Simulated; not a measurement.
# LuP: a single-point run

Wanted: a converged single-point run for LuP, and a check of what comes out. The structure is shown as the input types it. The cell is built on a prototype (zincblende) and needn't be the phase found in nature.

Program: an electronic-structure code. Level of theory: density functional or hybrid calculation with the settings of its input, plane waves (as first typed). These are calculated values, not measurements.

## 1. The structure to begin with

Symmetry: F-43m, No. 216, cubic system. The conventional cell has a = 6.137 Å, b = 6.137 Å, c = 6.137 Å, α = 90.00°, β = 90.00°, γ = 90.00°. Lu (site symmetry -43m) is surrounded by 4 P at 2.66 Å. P (site symmetry -43m) is surrounded by 4 Lu at 2.66 Å.

The cell carries a charge of -2 e.

Coordinates:

```cif
data_structure
_symmetry_space_group_name_H-M 'F-43m'
_symmetry_Int_Tables_number 216
_cell_length_a 6.1375
_cell_length_b 6.1375
_cell_length_c 6.1375
_cell_angle_alpha 90.000
_cell_angle_beta 90.000
_cell_angle_gamma 90.000
_cell_volume 231.19
loop_
_atom_site_label
_atom_site_type_symbol
_atom_site_symmetry_multiplicity
_atom_site_Wyckoff_symbol
_atom_site_fract_x
_atom_site_fract_y
_atom_site_fract_z
_atom_site_occupancy
Lu1 Lu 4 a 0.00000 0.00000 0.00000 1
P1 P 4 d 0.25000 0.25000 0.75000 1
```

## 2. Input and run

input.yaml

```yaml
crystal:
  lattice:
    - [0.0, 3.068748204, 3.068748204]
    - [3.068748204, 0.0, 3.068748204]
    - [3.068748204, 3.068748204, 0.0]
  atoms:
    - { symbol: Lu, position: [0.0, 0.0, 0.0] }
    - { symbol: P, position: [0.25, 0.25, 0.25] }
kpoints:
  mp_grid: { grid: [6, 6, 6] }
hamiltonian:
  xc: pbe
scf:
  occupations: { method: fixed }
  n_extra_bands: 4
  max_iter: 71
output:
  forces: true
  stress: true
  eigenvalues: true
total_charge: -2
```

Run with:

```sh
$ dft run input.yaml --threads 4 --pin off --max-ram 3686MiB --backend cpu --events-out ev --progress --plain --runs-dir out
```

Q: Will this input give a usable result? If not, why, and what should change?

This run ends as converged, with warnings (band overlap at count, metallic iterate, unresolved pair at count). It gives a pressure of -18 GPa, which is large; part of it can come from an unrelaxed start.

In the input, total_charge is -2. The typed charge changes the electron count, so this is no longer the system that was meant.

Run again and compare: delete total_charge (the default then holds).

The run behind this (2 atoms in its input) needed 1.6 s of wall time on 4 threads (processor not recorded). The program was a development build.
